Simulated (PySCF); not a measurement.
# CH5GeNO2: core binding energies at several levels of theory, part 2 of 3

PySCF 2.14.0. Atoms count from 0.

### 6 Core-electron binding energies: PBE, X2C

What the job is given:

```
{"job": {"kind": "xps", "xc": "PBE"}, "charge": 0, "multiplicity": 1}
N     -1.667735     0.875668    -0.466591
Ge    -0.717069    -0.618551    -0.000283
C      1.173441    -0.184028     0.502633
O      1.501473     0.252324     1.574336
O      2.045946    -0.372750    -0.499483
H     -1.330266     1.351878    -1.298998
H     -1.771208     1.558087     0.279995
H     -1.371423    -1.209443     1.254361
H     -0.730944    -1.577223    -1.199981
H      2.918913    -0.096689    -0.166575
```

Level: delta-SCF UKS PBE, pcX-2 on the ionised atom, pcseg-1 elsewhere, spin-free X2C.

Output:

```text
ground state, core basis on atom 0 (N), 139 functions
  cycle   1  E = -2339.67185772  |g| = 1.02e+00
  cycle   2  E = -2338.51997383  |g| = 2.52e+00
  cycle   3  E = -2339.80501716  |g| = 5.92e-01
  cycle   4  E = -2339.87025484  |g| = 1.80e-01
  cycle   5  E = -2339.87573286  |g| = 5.96e-02
  cycle   6  E = -2339.87660589  |g| = 2.03e-02
  cycle   7  E = -2339.87669801  |g| = 7.00e-03
  cycle   8  E = -2339.87670717  |g| = 1.74e-03
  cycle   9  E = -2339.87670794  |g| = 3.38e-04
  E(ground) = -2339.88097452 Eh
hole in N 1s of atom 0
  cycle   1  E = -2324.33253144  |g| = 1.88e+00
  cycle   2  E = -2321.41548552  |g| = 2.80e+00
  cycle   3  E = -2324.48949793  |g| = 1.09e+00
  cycle   4  E = -2324.77740047  |g| = 8.04e-01
  cycle   5  E = -2324.95005628  |g| = 4.43e-01
  cycle   6  E = -2325.03094219  |g| = 9.57e-02
  cycle   7  E = -2325.03375959  |g| = 4.78e-02
  cycle   8  E = -2325.03454692  |g| = 1.64e-02
  cycle   9  E = -2325.03467744  |g| = 1.82e-03
  cycle  10  E = -2325.03467774  |g| = 4.29e-04
  E(ion) = -2325.03885013 Eh   <S^2> = 0.7591   hole on atom = 1.000   binding energy = 403.875 eV
ground state, core basis on atom 2 (C), 139 functions
  cycle   1  E = -2339.86867872  |g| = 8.06e-02
  cycle   2  E = -2339.86751069  |g| = 8.43e-02
  cycle   3  E = -2339.86821143  |g| = 6.35e-02
  cycle   4  E = -2339.86882968  |g| = 2.93e-02
  cycle   5  E = -2339.86900900  |g| = 4.21e-03
  cycle   6  E = -2339.86901214  |g| = 8.68e-04
  cycle   7  E = -2339.86901368  |g| = 2.39e-04
  E(ground) = -2339.87315078 Eh
hole in C 1s of atom 2
  cycle   1  E = -2328.54576147  |g| = 1.52e+00
  cycle   2  E = -2325.39712660  |g| = 2.71e+00
  cycle   3  E = -2328.57344749  |g| = 1.02e+00
  cycle   4  E = -2328.91327660  |g| = 6.78e-01
  cycle   5  E = -2328.93628393  |g| = 6.37e-01
  cycle   6  E = -2329.09286686  |g| = 1.33e-01
  cycle   7  E = -2329.09650780  |g| = 7.91e-02
  cycle   8  E = -2329.10035436  |g| = 2.75e-02
  cycle   9  E = -2329.10090241  |g| = 5.12e-03
  cycle  10  E = -2329.10091836  |g| = 1.80e-03
  cycle  11  E = -2329.10092068  |g| = 5.23e-04
  cycle  12  E = -2329.10091911  |g| = 1.85e-04
  E(ion) = -2329.10497088 Eh   <S^2> = 0.7745   hole on atom = 1.000   binding energy = 293.017 eV
ground state, core basis on atom 3 (O), 139 functions
  cycle   1  E = -2339.88918024  |g| = 1.19e-01
  cycle   2  E = -2339.88567215  |g| = 1.45e-01
  cycle   3  E = -2339.88701198  |g| = 1.17e-01
  cycle   4  E = -2339.88950517  |g| = 1.99e-02
  cycle   5  E = -2339.88958639  |g| = 1.87e-03
  cycle   6  E = -2339.88958493  |g| = 8.08e-04
  cycle   7  E = -2339.88958851  |g| = 2.17e-04
  E(ground) = -2339.89374872 Eh
hole in O 1s of atom 3
  cycle   1  E = -2319.32730621  |g| = 2.25e+00
  cycle   2  E = -2317.08693239  |g| = 2.75e+00
  cycle   3  E = -2319.27489931  |g| = 1.29e+00
  cycle   4  E = -2320.08464887  |g| = 4.52e-01
  cycle   5  E = -2320.14865112  |g| = 1.57e-01
  cycle   6  E = -2320.15603964  |g| = 8.84e-02
  cycle   7  E = -2320.15834054  |g| = 3.68e-02
  cycle   8  E = -2320.15911241  |g| = 5.68e-03
  cycle   9  E = -2320.15911881  |g| = 2.62e-03
  cycle  10  E = -2320.15912451  |g| = 5.24e-04
  cycle  11  E = -2320.15912392  |g| = 1.12e-04
  E(ion) = -2320.16323865 Eh   <S^2> = 0.7583   hole on atom = 1.000   binding energy = 536.895 eV
ground state, core basis on atom 4 (O), 139 functions
  cycle   1  E = -2339.88977942  |g| = 1.22e-01
  cycle   2  E = -2339.88487103  |g| = 1.68e-01
  cycle   3  E = -2339.88800758  |g| = 1.10e-01
  cycle   4  E = -2339.89032585  |g| = 7.45e-03
  cycle   5  E = -2339.89033894  |g| = 2.34e-03
  cycle   6  E = -2339.89033881  |g| = 7.01e-04
  cycle   7  E = -2339.89033791  |g| = 2.08e-04
  E(ground) = -2339.89444612 Eh
hole in O 1s of atom 4
  cycle   1  E = -2319.27091687  |g| = 2.25e+00
  cycle   2  E = -2315.35603457  |g| = 3.28e+00
  cycle   3  E = -2319.06837307  |g| = 1.47e+00
  cycle   4  E = -2319.86605117  |g| = 7.51e-01
  cycle   5  E = -2319.91843828  |g| = 5.62e-01
  cycle   6  E = -2320.05060481  |g| = 2.62e-01
  cycle   7  E = -2320.08445437  |g| = 3.14e-02
  cycle   8  E = -2320.08487077  |g| = 1.52e-02
  cycle   9  E = -2320.08499572  |g| = 3.16e-03
  cycle  10  E = -2320.08500125  |g| = 8.46e-04
  cycle  11  E = -2320.08500284  |g| = 1.63e-04
  E(ion) = -2320.08904949 Eh   <S^2> = 0.7573   hole on atom = 1.000   binding energy = 538.932 eV
```

Wall time 26 s (1 thread of Arm Neoverse N1, shared host); peak memory 0.53 GiB.

The holes in one table. −ε is the ground-state orbital energy:

```
     hole  stands for                 environment  ΔSCF (eV)  −ε (eV)   ⟨S²⟩
N1s on N0          N0  nitrogen bonded to Ge, 2 H     403.87    380.6  0.759
C1s on C2          C2             carbonyl carbon     293.02    272.2  0.774
O1s on O3          O3             carbonyl oxygen     536.89    510.5  0.758
O1s on O4          O4        acid hydroxyl oxygen     538.93    512.1  0.757
```

### 7 Core-electron binding energies: HF, X2C

Settings changed since step 6:

```diff
@@ -1,2 +1,2 @@
-{"job": {"kind": "xps", "xc": "PBE"}, "charge": 0, "multiplicity": 1}
+{"job": {"kind": "xps", "xc": "HF"}, "charge": 0, "multiplicity": 1}
 N     -1.667735     0.875668    -0.466591
```

Level: delta-SCF UKS HF, pcX-2 on the ionised atom, pcseg-1 elsewhere, spin-free X2C.

Output:

```text
ground state, core basis on atom 0 (N), 139 functions
  cycle   1  E = -2337.25249443  |g| = 7.92e-01
  cycle   2  E = -2337.33620362  |g| = 5.73e-01
  cycle   3  E = -2337.39609808  |g| = 7.40e-02
  cycle   4  E = -2337.39786926  |g| = 3.47e-02
  cycle   5  E = -2337.39821088  |g| = 9.23e-03
  cycle   6  E = -2337.39826759  |g| = 4.30e-03
  cycle   7  E = -2337.39828292  |g| = 1.47e-03
  cycle   8  E = -2337.39828445  |g| = 4.20e-04
  E(ground) = -2337.39828445 Eh
hole in N 1s of atom 0
  cycle   1  E = -2321.83497244  |g| = 1.84e+00
  cycle   2  E = -2322.25012293  |g| = 1.03e+00
  cycle   3  E = -2322.52828063  |g| = 1.06e-01
  cycle   4  E = -2322.53232611  |g| = 2.18e-02
  cycle   5  E = -2322.53290614  |g| = 1.19e-02
  cycle   6  E = -2322.53313605  |g| = 5.04e-03
  cycle   7  E = -2322.53317607  |g| = 1.95e-03
  cycle   8  E = -2322.53318140  |g| = 7.57e-04
  cycle   9  E = -2322.53318207  |g| = 2.78e-04
  E(ion) = -2322.53318207 Eh   <S^2> = 0.7780   hole on atom = 1.000   binding energy = 404.500 eV
ground state, core basis on atom 2 (C), 139 functions
  cycle   1  E = -2337.39393761  |g| = 4.34e-02
  cycle   2  E = -2337.39420441  |g| = 1.61e-02
  cycle   3  E = -2337.39424982  |g| = 6.44e-03
  cycle   4  E = -2337.39425879  |g| = 1.14e-03
  cycle   5  E = -2337.39425911  |g| = 4.08e-04
  E(ground) = -2337.39425911 Eh
hole in C 1s of atom 2
  cycle   1  E = -2326.01425525  |g| = 1.48e+00
  cycle   2  E = -2326.25138369  |g| = 9.75e-01
  cycle   3  E = -2326.53500411  |g| = 2.34e-01
  cycle   4  E = -2326.55460482  |g| = 7.31e-02
  cycle   5  E = -2326.55739333  |g| = 2.96e-02
  cycle   6  E = -2326.55881711  |g| = 2.61e-02
  cycle   7  E = -2326.56048660  |g| = 2.52e-02
  cycle   8  E = -2326.56005061  |g| = 2.49e-02
  cycle   9  E = -2326.55348851  |g| = 1.87e-02
  cycle  10  E = -2326.55262626  |g| = 1.17e-02
[... 30 cycles left out ...]
  cycle  41  E = -2326.55147090  |g| = 4.68e-03
  cycle  42  E = -2326.55129904  |g| = 5.24e-03
  cycle  43  E = -2326.55137621  |g| = 4.89e-03
  cycle  44  E = -2326.55138439  |g| = 4.87e-03
  cycle  45  E = -2326.55143918  |g| = 4.73e-03
  cycle  46  E = -2326.55133009  |g| = 5.07e-03
  cycle  47  E = -2326.55360287  |g| = 1.17e-02
  cycle  48  E = -2326.55176932  |g| = 4.63e-03
  cycle  49  E = -2326.55180048  |g| = 4.68e-03
  cycle  50  E = -2326.55182834  |g| = 4.67e-03
hole again with damping 0.5
  cycle   1  E = -2326.01425525  |g| = 1.48e+00
  cycle   2  E = -2326.25138369  |g| = 9.75e-01
  cycle   3  E = -2326.54965204  |g| = 1.11e-01
  cycle   4  E = -2326.55437357  |g| = 5.35e-02
  cycle   5  E = -2326.55590047  |g| = 3.74e-02
  cycle   6  E = -2326.55781301  |g| = 2.64e-02
  cycle   7  E = -2326.55960914  |g| = 2.51e-02
  cycle   8  E = -2326.56117563  |g| = 2.55e-02
  cycle   9  E = -2326.55815592  |g| = 2.27e-02
  cycle  10  E = -2326.55294036  |g| = 1.85e-02
[... 60 cycles left out ...]
  cycle  71  E = -2326.55167561  |g| = 4.54e-03
  cycle  72  E = -2326.55173115  |g| = 4.50e-03
  cycle  73  E = -2326.55174369  |g| = 4.50e-03
  cycle  74  E = -2326.55106308  |g| = 6.24e-03
  cycle  75  E = -2326.55214581  |g| = 5.38e-03
  cycle  76  E = -2326.55182931  |g| = 4.46e-03
  cycle  77  E = -2326.55193927  |g| = 4.65e-03
  cycle  78  E = -2326.55176886  |g| = 4.40e-03
  cycle  79  E = -2326.55166219  |g| = 4.38e-03
  cycle  80  E = -2326.55154943  |g| = 4.47e-03
hole again, all orbitals by overlap
  cycle   1  E = -2326.01425525  |g| = 1.48e+00
  cycle   2  E = -2326.25138369  |g| = 9.75e-01
  cycle   3  E = -2326.54965204  |g| = 1.11e-01
  cycle   4  E = -2326.55437357  |g| = 5.35e-02
  cycle   5  E = -2326.55590047  |g| = 3.74e-02
  cycle   6  E = -2326.55781301  |g| = 2.64e-02
  cycle   7  E = -2326.55960914  |g| = 2.51e-02
  cycle   8  E = -2326.56117563  |g| = 2.55e-02
  cycle   9  E = -2326.55815592  |g| = 2.27e-02
  cycle  10  E = -2326.55294036  |g| = 1.85e-02
[... 60 cycles left out ...]
  cycle  71  E = -2326.55167561  |g| = 4.54e-03
  cycle  72  E = -2326.55173115  |g| = 4.50e-03
  cycle  73  E = -2326.55174369  |g| = 4.50e-03
  cycle  74  E = -2326.55106308  |g| = 6.24e-03
  cycle  75  E = -2326.55214581  |g| = 5.38e-03
  cycle  76  E = -2326.55182931  |g| = 4.46e-03
  cycle  77  E = -2326.55193927  |g| = 4.65e-03
  cycle  78  E = -2326.55176886  |g| = 4.40e-03
  cycle  79  E = -2326.55166219  |g| = 4.38e-03
  cycle  80  E = -2326.55154943  |g| = 4.47e-03
  E(ion) = -2326.55154943 Eh   <S^2> = 0.9292   hole on atom = 1.000   binding energy = 295.045 eV
ground state, core basis on atom 3 (O), 139 functions
  cycle   1  E = -2337.41165838  |g| = 3.74e-02
  cycle   2  E = -2337.41175973  |g| = 1.63e-02
  cycle   3  E = -2337.41179722  |g| = 6.92e-03
  cycle   4  E = -2337.41180545  |g| = 5.66e-04
  cycle   5  E = -2337.41180557  |g| = 2.14e-04
  E(ground) = -2337.41180557 Eh
hole in O 1s of atom 3
  cycle   1  E = -2316.83932786  |g| = 2.20e+00
  cycle   2  E = -2317.34627469  |g| = 1.21e+00
  cycle   3  E = -2317.66008771  |g| = 1.31e-01
  cycle   4  E = -2317.66571460  |g| = 4.59e-02
  cycle   5  E = -2317.66666709  |g| = 1.76e-02
  cycle   6  E = -2317.66697398  |g| = 7.43e-03
  cycle   7  E = -2317.66702934  |g| = 2.64e-03
  cycle   8  E = -2317.66704076  |g| = 1.17e-03
  cycle   9  E = -2317.66704341  |g| = 5.05e-04
  cycle  10  E = -2317.66704386  |g| = 3.01e-04
  E(ion) = -2317.66704386 Eh   <S^2> = 0.7708   hole on atom = 1.000   binding energy = 537.282 eV
ground state, core basis on atom 4 (O), 139 functions
  cycle   1  E = -2337.41307992  |g| = 5.04e-02
  cycle   2  E = -2337.41326321  |g| = 2.96e-02
  cycle   3  E = -2337.41341192  |g| = 6.85e-03
  cycle   4  E = -2337.41342058  |g| = 6.14e-04
  cycle   5  E = -2337.41342071  |g| = 2.95e-04
  E(ground) = -2337.41342071 Eh
hole in O 1s of atom 4
  cycle   1  E = -2316.78043145  |g| = 2.20e+00
  cycle   2  E = -2317.26836009  |g| = 1.19e+00
  cycle   3  E = -2317.57397512  |g| = 1.66e-01
  cycle   4  E = -2317.58089663  |g| = 8.44e-02
  cycle   5  E = -2317.58354076  |g| = 1.67e-02
  cycle   6  E = -2317.58384806  |g| = 7.35e-03
  cycle   7  E = -2317.58392346  |g| = 3.02e-03
  cycle   8  E = -2317.58394160  |g| = 1.83e-03
  cycle   9  E = -2317.58395200  |g| = 1.57e-03
  cycle  10  E = -2317.58396081  |g| = 1.46e-03
  cycle  11  E = -2317.58397691  |g| = 1.28e-03
  cycle  12  E = -2317.58401142  |g| = 7.68e-04
  cycle  13  E = -2317.58402375  |g| = 3.40e-04
  E(ion) = -2317.58402375 Eh   <S^2> = 0.7790   hole on atom = 1.000   binding energy = 539.585 eV
```

Wall time 2.2 min (1 thread of Arm Neoverse N1, shared host); peak memory 0.53 GiB.

**What went wrong.** The run did not converge. Numbers from the part that failed are no properties of the molecule.

### 8 Core-electron binding energies: SCAN, X2C

Settings changed since step 7:

```diff
@@ -1,2 +1,2 @@
-{"job": {"kind": "xps", "xc": "HF"}, "charge": 0, "multiplicity": 1}
+{"job": {"kind": "xps", "basis": "pcX-1"}, "charge": 0, "multiplicity": 1}
 N     -1.667735     0.875668    -0.466591
```

Method: delta-SCF UKS SCAN, pcX-1 on the ionised atom, pcseg-1 elsewhere, spin-free X2C.

Output:

```text
ground state, core basis on atom 0 (N), 118 functions
  cycle   1  E = -2340.12128264  |g| = 9.05e-01
  cycle   2  E = -2339.46904290  |g| = 1.98e+00
  cycle   3  E = -2340.24269450  |g| = 4.32e-01
  cycle   4  E = -2340.27757467  |g| = 1.26e-01
  cycle   5  E = -2340.28036650  |g| = 3.63e-02
  cycle   6  E = -2340.28068414  |g| = 1.30e-02
  cycle   7  E = -2340.28071981  |g| = 4.84e-03
  cycle   8  E = -2340.28072733  |g| = 1.51e-03
  cycle   9  E = -2340.28072570  |g| = 2.08e-04
  E(ground) = -2340.42270266 Eh
hole in N 1s of atom 0
  cycle   1  E = -2324.70529591  |g| = 1.85e+00
  cycle   2  E = -2323.09698991  |g| = 2.37e+00
  cycle   3  E = -2325.06798208  |g| = 8.68e-01
  cycle   4  E = -2325.19910655  |g| = 7.13e-01
  cycle   5  E = -2325.37048759  |g| = 2.79e-01
  cycle   6  E = -2325.40289676  |g| = 6.10e-02
  cycle   7  E = -2325.40418718  |g| = 2.49e-02
  cycle   8  E = -2325.40439768  |g| = 9.79e-03
  cycle   9  E = -2325.40444569  |g| = 1.50e-03
  cycle  10  E = -2325.40444377  |g| = 6.50e-04
  cycle  11  E = -2325.40444499  |g| = 1.99e-04
  E(ion) = -2325.54631203 Eh   <S^2> = 0.7652   hole on atom = 1.000   binding energy = 404.807 eV
ground state, core basis on atom 2 (C), 118 functions
  cycle   1  E = -2340.27820011  |g| = 4.92e-02
  cycle   2  E = -2340.27674239  |g| = 9.31e-02
  cycle   3  E = -2340.27865439  |g| = 1.44e-02
  cycle   4  E = -2340.27868286  |g| = 9.37e-03
  cycle   5  E = -2340.27870224  |g| = 2.46e-03
  cycle   6  E = -2340.27869645  |g| = 2.12e-04
  E(ground) = -2340.42255511 Eh
hole in C 1s of atom 2
  cycle   1  E = -2328.91139418  |g| = 1.50e+00
  cycle   2  E = -2326.20880286  |g| = 2.46e+00
  cycle   3  E = -2328.95182019  |g| = 9.97e-01
  cycle   4  E = -2329.34208821  |g| = 5.52e-01
  cycle   5  E = -2329.33083642  |g| = 5.74e-01
  cycle   6  E = -2329.46227914  |g| = 1.03e-01
  cycle   7  E = -2329.46578217  |g| = 4.15e-02
  cycle   8  E = -2329.46671216  |g| = 1.58e-02
  cycle   9  E = -2329.46689579  |g| = 4.13e-03
  cycle  10  E = -2329.46690953  |g| = 2.58e-03
  cycle  11  E = -2329.46692002  |g| = 1.32e-03
  cycle  12  E = -2329.46692170  |g| = 5.38e-04
  cycle  13  E = -2329.46692389  |g| = 2.11e-04
  E(ion) = -2329.60937914 Eh   <S^2> = 0.7928   hole on atom = 1.000   binding energy = 294.242 eV
ground state, core basis on atom 3 (O), 118 functions
  cycle   1  E = -2340.28229598  |g| = 4.53e-02
  cycle   2  E = -2340.28168213  |g| = 6.49e-02
  cycle   3  E = -2340.28263472  |g| = 1.71e-02
  cycle   4  E = -2340.28267095  |g| = 9.85e-03
  cycle   5  E = -2340.28268668  |g| = 3.64e-03
  cycle   6  E = -2340.28269254  |g| = 2.55e-04
  E(ground) = -2340.42356930 Eh
hole in O 1s of atom 3
  cycle   1  E = -2319.69168608  |g| = 2.22e+00
  cycle   2  E = -2317.92260145  |g| = 2.46e+00
  cycle   3  E = -2319.73516598  |g| = 1.20e+00
  cycle   4  E = -2320.46917378  |g| = 3.50e-01
  cycle   5  E = -2320.50606012  |g| = 1.15e-01
  cycle   6  E = -2320.50970872  |g| = 6.63e-02
  cycle   7  E = -2320.51111844  |g| = 2.45e-02
  cycle   8  E = -2320.51142426  |g| = 6.28e-03
  cycle   9  E = -2320.51143995  |g| = 2.42e-03
  cycle  10  E = -2320.51144344  |g| = 7.39e-04
  cycle  11  E = -2320.51144365  |g| = 3.57e-04
  E(ion) = -2320.65427837 Eh   <S^2> = 0.7648   hole on atom = 1.000   binding energy = 537.950 eV
ground state, core basis on atom 4 (O), 118 functions
  cycle   1  E = -2340.28156716  |g| = 3.37e-02
  cycle   2  E = -2340.28075962  |g| = 6.93e-02
  cycle   3  E = -2340.28166438  |g| = 1.17e-02
  cycle   4  E = -2340.28169017  |g| = 2.02e-03
  cycle   5  E = -2340.28169268  |g| = 5.64e-04
  cycle   6  E = -2340.28169386  |g| = 1.65e-04
  E(ground) = -2340.42302671 Eh
hole in O 1s of atom 4
  cycle   1  E = -2319.63186859  |g| = 2.21e+00
  cycle   2  E = -2316.30194681  |g| = 2.94e+00
  cycle   3  E = -2319.55503269  |g| = 1.35e+00
  cycle   4  E = -2320.30517205  |g| = 5.69e-01
  cycle   5  E = -2320.36532328  |g| = 3.85e-01
  cycle   6  E = -2320.41484994  |g| = 1.95e-01
  cycle   7  E = -2320.43285407  |g| = 2.64e-02
  cycle   8  E = -2320.43320494  |g| = 8.89e-03
  cycle   9  E = -2320.43325136  |g| = 1.95e-03
  cycle  10  E = -2320.43325387  |g| = 1.06e-03
  cycle  11  E = -2320.43325509  |g| = 3.33e-04
  E(ion) = -2320.57613544 Eh   <S^2> = 0.7634   hole on atom = 1.000   binding energy = 540.061 eV
```

Run time: 33 s. Hardware: 1 thread of Arm Neoverse N1, shared host; peak memory 0.53 GiB.

The holes in one table. −ε is the ground-state orbital energy:

```
     hole  stands for                 environment  ΔSCF (eV)  −ε (eV)   ⟨S²⟩
N1s on N0          N0  nitrogen bonded to Ge, 2 H     404.81    385.7  0.765
C1s on C2          C2             carbonyl carbon     294.24    276.9  0.793
O1s on O3          O3             carbonyl oxygen     537.95    516.3  0.765
O1s on O4          O4        acid hydroxyl oxygen     540.06    517.9  0.763
```

### 9 Core-electron binding energies: SCAN, X2C

Settings changed since step 8:

```diff
@@ -1,2 +1,2 @@
-{"job": {"kind": "xps", "basis": "pcX-1"}, "charge": 0, "multiplicity": 1}
+{"job": {"kind": "xps", "basis": "def2-TZVP"}, "charge": 0, "multiplicity": 1}
 N     -1.667735     0.875668    -0.466591
```

Level: delta-SCF UKS SCAN, def2-TZVP on the ionised atom, pcseg-1 elsewhere, spin-free X2C.

Output:

```text
ground state, core basis on atom 0 (N), 125 functions
  cycle   1  E = -2340.14746080  |g| = 9.20e-01
  cycle   2  E = -2339.47007158  |g| = 2.01e+00
  cycle   3  E = -2340.27503602  |g| = 4.34e-01
  cycle   4  E = -2340.31022019  |g| = 1.27e-01
  cycle   5  E = -2340.31310516  |g| = 3.77e-02
  cycle   6  E = -2340.31344804  |g| = 1.31e-02
  cycle   7  E = -2340.31348368  |g| = 4.78e-03
  cycle   8  E = -2340.31348930  |g| = 1.36e-03
  cycle   9  E = -2340.31348673  |g| = 2.05e-04
  E(ground) = -2340.45607457 Eh
hole in N 1s of atom 0
  cycle   1  E = -2324.73257550  |g| = 1.80e+00
  cycle   2  E = -2323.09870014  |g| = 2.21e+00
  cycle   3  E = -2325.02579411  |g| = 9.28e-01
  cycle   4  E = -2325.24688258  |g| = 6.51e-01
  cycle   5  E = -2325.37708014  |g| = 3.05e-01
  cycle   6  E = -2325.41561841  |g| = 6.39e-02
  cycle   7  E = -2325.41702186  |g| = 2.47e-02
  cycle   8  E = -2325.41722338  |g| = 1.04e-02
  cycle   9  E = -2325.41727415  |g| = 1.67e-03
  cycle  10  E = -2325.41727865  |g| = 6.65e-04
  cycle  11  E = -2325.41727743  |g| = 2.29e-04
  E(ion) = -2325.55905911 Eh   <S^2> = 0.7644   hole on atom = 1.000   binding energy = 405.368 eV
ground state, core basis on atom 2 (C), 125 functions
  cycle   1  E = -2340.30708043  |g| = 2.31e-02
  cycle   2  E = -2340.30708194  |g| = 2.32e-02
  cycle   3  E = -2340.30715629  |g| = 1.39e-02
  cycle   4  E = -2340.30719078  |g| = 4.26e-03
  cycle   5  E = -2340.30719423  |g| = 1.19e-03
  cycle   6  E = -2340.30719253  |g| = 2.71e-04
  E(ground) = -2340.45139953 Eh
hole in C 1s of atom 2
  cycle   1  E = -2328.94112720  |g| = 1.47e+00
  cycle   2  E = -2326.27519906  |g| = 2.32e+00
  cycle   3  E = -2328.93314852  |g| = 1.02e+00
  cycle   4  E = -2329.36657283  |g| = 5.26e-01
  cycle   5  E = -2329.34770296  |g| = 5.69e-01
  cycle   6  E = -2329.47674723  |g| = 1.15e-01
  cycle   7  E = -2329.48070963  |g| = 5.28e-02
  cycle   8  E = -2329.48237326  |g| = 1.27e-02
  cycle   9  E = -2329.48248776  |g| = 4.07e-03
  cycle  10  E = -2329.48250439  |g| = 2.38e-03
  cycle  11  E = -2329.48251163  |g| = 1.40e-03
  cycle  12  E = -2329.48251768  |g| = 5.75e-04
  cycle  13  E = -2329.48251843  |g| = 2.18e-04
  E(ion) = -2329.62489088 Eh   <S^2> = 0.7890   hole on atom = 1.000   binding energy = 294.604 eV
ground state, core basis on atom 3 (O), 125 functions
  cycle   1  E = -2340.32464836  |g| = 5.03e-02
  cycle   2  E = -2340.32225819  |g| = 1.21e-01
  cycle   3  E = -2340.32501053  |g| = 1.32e-02
  cycle   4  E = -2340.32504041  |g| = 5.40e-03
  cycle   5  E = -2340.32504782  |g| = 1.33e-03
  cycle   6  E = -2340.32504859  |g| = 2.94e-04
  E(ground) = -2340.46646177 Eh
hole in O 1s of atom 3
  cycle   1  E = -2319.72707416  |g| = 2.14e+00
  cycle   2  E = -2317.96807667  |g| = 2.27e+00
  cycle   3  E = -2319.69448879  |g| = 1.25e+00
  cycle   4  E = -2320.48926995  |g| = 3.45e-01
  cycle   5  E = -2320.52829025  |g| = 1.14e-01
  cycle   6  E = -2320.53139930  |g| = 7.08e-02
  cycle   7  E = -2320.53304118  |g| = 2.54e-02
  cycle   8  E = -2320.53338553  |g| = 6.12e-03
  cycle   9  E = -2320.53340204  |g| = 2.13e-03
  cycle  10  E = -2320.53340424  |g| = 9.13e-04
  cycle  11  E = -2320.53340604  |g| = 3.98e-04
  E(ion) = -2320.67618160 Eh   <S^2> = 0.7650   hole on atom = 1.000   binding energy = 538.521 eV
ground state, core basis on atom 4 (O), 125 functions
  cycle   1  E = -2340.32431090  |g| = 8.73e-02
  cycle   2  E = -2340.31527421  |g| = 2.31e-01
  cycle   3  E = -2340.32568892  |g| = 8.19e-03
  cycle   4  E = -2340.32569930  |g| = 1.60e-03
  cycle   5  E = -2340.32570598  |g| = 1.05e-03
  cycle   6  E = -2340.32570720  |g| = 2.40e-04
  E(ground) = -2340.46755650 Eh
hole in O 1s of atom 4
  cycle   1  E = -2319.66927032  |g| = 2.13e+00
  cycle   2  E = -2316.36910331  |g| = 2.75e+00
  cycle   3  E = -2319.52205865  |g| = 1.39e+00
  cycle   4  E = -2320.34454582  |g| = 5.28e-01
  cycle   5  E = -2320.39288790  |g| = 3.81e-01
  cycle   6  E = -2320.43847210  |g| = 2.00e-01
  cycle   7  E = -2320.45730829  |g| = 2.69e-02
  cycle   8  E = -2320.45767936  |g| = 8.86e-03
  cycle   9  E = -2320.45772450  |g| = 2.08e-03
  cycle  10  E = -2320.45772677  |g| = 1.16e-03
  cycle  11  E = -2320.45772763  |g| = 3.55e-04
  E(ion) = -2320.60067670 Eh   <S^2> = 0.7632   hole on atom = 1.000   binding energy = 540.605 eV
```

Run time: 38 s. Hardware: 1 thread of Arm Neoverse N1, shared host; peak memory 0.53 GiB.

The holes in one table. −ε is the ground-state orbital energy:

```
     hole  stands for                 environment  ΔSCF (eV)  −ε (eV)   ⟨S²⟩
N1s on N0          N0  nitrogen bonded to Ge, 2 H     405.37    385.8  0.764
C1s on C2          C2             carbonyl carbon     294.60    276.9  0.789
O1s on O3          O3             carbonyl oxygen     538.52    516.5  0.765
O1s on O4          O4        acid hydroxyl oxygen     540.61    518.1  0.763
```

(Continued in part 3 of 3.)
